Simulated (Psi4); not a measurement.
**IF (iodine monofluoride) at HF/def2-TZVP (core potential)**

Aim: the energy change on altering one bond length of IF (iodine monofluoride) at HF/def2-TZVP (core potential), from 2 runs. 

Program for the calculation: Psi4 1.11.

## (1) The molecule

The species is IF (2 atoms), meant as a singlet with charge 0. SMILES: `FI`. Geometry: the measured bond length.

Bond lengths: F1–I2 1.910 Å.

## (2) Energy and gradient at HF/def2-TZVP (core potential)

fi.xyz

```xyz
2
FI
F      0.000000     0.000000     0.000000
I      0.000000     0.000000     1.909759
```

calc.py

```python
import psi4

psi4.set_memory('1600 MB')
psi4.set_num_threads(1)
psi4.core.set_output_file('fi.out', False)

with open('fi.xyz') as f:
    atoms = ''.join(f.readlines()[2:])
mol = psi4.geometry('0 1\n' + atoms + 'symmetry c1\nno_reorient\nno_com')

psi4.set_options({
    'basis': 'def2-TZVP',
    'reference': 'rhf',
    'puream': True,
    'e_convergence': 1e-09,
    'd_convergence': 1e-08,
    'scf_type': 'pk',
})

result, w = psi4.gradient("hf", molecule=mol, return_wfn=True)
psi4.oeprop(w, "MAYER_INDICES", "DIPOLE", "WIBERG_LOWDIN_INDICES")
print('gradient / Eh bohr^-1')
print(result.np.round(6))
print(f'energy = {w.energy():.10f} Eh')
```

Run with:

```bash
python calc.py
```

fi.out, cut to the lines that bear on the results:

```text
[...]
    !!!  WARNING: ECP capability is in beta. Please check occupations closely.  !!!
[...]
  Running in c1 symmetry.
[...]
  Nuclear repulsion =   62.345496159855777
[...]
  Multiplicity = 1
[...]
  Nalpha       = 17
  Nbeta        = 17
[...]
    Number of basis functions: 81
[...]
   @RHF iter   1:  -396.03180800912747   -3.09904e+00   5.77635e-03 DIIS/ADIIS
[...]
   @RHF iter  11:  -396.09894772502793   -3.75167e-12   2.96260e-09 DIIS
[...]
    Orbital Energies [Eh]
    ---------------------
    Doubly Occupied:
       1A    -26.297882     2A     -7.801581     3A     -5.661436
       4A     -5.643377     5A     -5.643377     6A     -2.359585
       7A     -2.350323     8A     -2.350323     9A     -2.330226
      10A     -2.330226    11A     -1.568560    12A     -0.919819
      13A     -0.664404    14A     -0.664404    15A     -0.631476
      16A     -0.403252    17A     -0.403252
[...]
  @RHF Final Energy:  -396.09894772502793
   => Energetics <=
    Nuclear Repulsion Energy =             62.3454961598557773
    One-Electron Energy =                -780.8418818227453357
    Two-Electron Energy =                 322.3974379378616391
    Total Energy =                       -396.0989477250279265
[...]
  -Total Gradient:
     Atom            X                  Y                   Z
    ------   -----------------  -----------------  -----------------
       1       -0.000000000540    -0.000000016082    -0.021926616607
       2        0.000000000540     0.000000016082     0.021926616607
[...]
 Multipole Moments:
 ------------------------------------------------------------------------------------
     Multipole            Electronic (a.u.)      Nuclear  (a.u.)        Total (a.u.)
 ------------------------------------------------------------------------------------
 L = 1.  Multiply by 2.5417464519 to convert [e a0] to [Debye]
 Dipole X            :          0.0000000            0.0000000            0.0000000
 Dipole Y            :          0.0000000            0.0000000            0.0000000
 Dipole Z            :        -89.2900819           90.2230369            0.9329550
 Magnitude           :                                                    0.9329550
[...]
```

The script printed:

```text
gradient / Eh bohr^-1
[[-0.       -0.       -0.021927]
 [ 0.        0.        0.021927]]
energy = -396.0989477250 Eh
```

It took 9.9 s on 1 thread of AMD EPYC 7R43 (Zen 3), shared host; peak memory 0.26 GiB.

## (3) The distorted shape: the energy at HF/def2-TZVP (core potential)

calc.in

```
memory 1600 mb

molecule {
  F      0.000000     0.000000    -2.291741
  I      0.000000     0.000000     1.909759
  symmetry c1
  no_reorient
  no_com
}

set basis def2-TZVP
set puream true
set e_convergence 1e-09
set d_convergence 1e-08
set scf_type pk

result, w = energy('hf', return_wfn=True)
oeprop(w, 'LOWDIN_CHARGES', 'MULLIKEN_CHARGES', 'WIBERG_LOWDIN_INDICES', title='HF')
print_variables()
```

Run with:

```bash
psi4 -n 1 calc.in calc.out
```

calc.out, cut to the lines that bear on the results:

```text
[...]
    !!!  WARNING: ECP capability is in beta. Please check occupations closely.  !!!
[...]
  Running in c1 symmetry.
[...]
  Nuclear repulsion =   28.338658193680828
[...]
  Multiplicity = 1
[...]
  Nalpha       = 17
  Nbeta        = 17
[...]
    Number of basis functions: 81
[...]
   @RHF iter   1:  -395.67560608046523   -3.34891e+00   8.07124e-03 DIIS/ADIIS
[...]
   @RHF iter  22:  -395.85026005032245   -3.06386e-11   7.63518e-09 DIIS
[...]
    Orbital Energies [Eh]
    ---------------------
    Doubly Occupied:
       1A    -26.188632     2A     -7.880009     3A     -5.741848
       4A     -5.719921     5A     -5.719921     6A     -2.436858
       7A     -2.428855     8A     -2.428855     9A     -2.405175
      10A     -2.405175    11A     -1.395487    12A     -0.970442
      13A     -0.519119    14A     -0.519119    15A     -0.482982
      16A     -0.482982    17A     -0.373042
[...]
  @RHF Final Energy:  -395.85026005032245
   => Energetics <=
    Nuclear Repulsion Energy =             28.3386581936808284
    One-Electron Energy =                -712.1809904318620283
    Two-Electron Energy =                 287.9920721878586960
    Total Energy =                       -395.8502600503224471
[...]
 Multipole Moments:
 ------------------------------------------------------------------------------------
     Multipole            Electronic (a.u.)      Nuclear  (a.u.)        Total (a.u.)
 ------------------------------------------------------------------------------------
 L = 1.  Multiply by 2.5417464519 to convert [e a0] to [Debye]
 Dipole X            :          0.0000000            0.0000000            0.0000000
 Dipole Y            :          0.0000000            0.0000000            0.0000000
 Dipole Z            :        -47.5350314           51.2461713            3.7111400
 Magnitude           :                                                    3.7111400
[...]
  Mulliken Charges: (a.u.)
   Center  Symbol    Alpha    Beta     Spin     Total
       1     F     4.73667  4.73667  0.00000 -0.47334
       2     I    12.26333 12.26333  0.00000  0.47334
   Total alpha = 17.00000, Total beta = 17.00000, Total charge = -0.00000
  Lowdin Charges: (a.u.)
   Center  Symbol    Alpha    Beta     Spin     Total
       1     F     4.73562  4.73562  0.00000 -0.47123
       2     I    12.26438 12.26438  0.00000  0.47123
  Total alpha = 17.00000, Total beta = 17.00000, Total charge = -0.00000
[...]
```

It took 4.2 s on 1 thread of AMD EPYC 7R43 (Zen 3), shared host; peak memory 0.26 GiB.

## (4) Results

Level: HF/def2-TZVP (core potential).

| quantity | value |
| --- | --- |
| first shape: total energy | -396.09895 Eh |
| first shape: dipole moment | 2.37 D |
| first shape: HOMO energy | -10.97 eV |
| first shape: LUMO energy | 0.13 eV |
| first shape: HOMO–LUMO gap | 11.10 eV |
| first shape: largest force on an atom | 1.128 eV/Å |
| distorted shape: total energy | -395.85026 Eh |
| distorted shape: dipole moment | 9.43 D |
| distorted shape: HOMO energy | -10.15 eV |
| distorted shape: LUMO energy | -6.05 eV |
| distorted shape: HOMO–LUMO gap | 4.11 eV |
| energy change with the F1–I2 bond stretched from 1.910 to 4.202 Å | 6.767 eV |

**Reading.** One bond (distorted shape) is far stretched, which a spin-restricted single reference describes badly; a broken-symmetry solution may lie lower. With the F1–I2 bond stretched from 1.910 to 4.202 Å the energy rises by 6.77 eV (156 kcal/mol). The first shape isn't relaxed at this level, so the change isn't measured from a minimum. A restricted reference can't describe the breaking bond well at this length. The largest force (first shape) is 1.13 eV/Å: the shape isn't a stationary point for this species at this level.
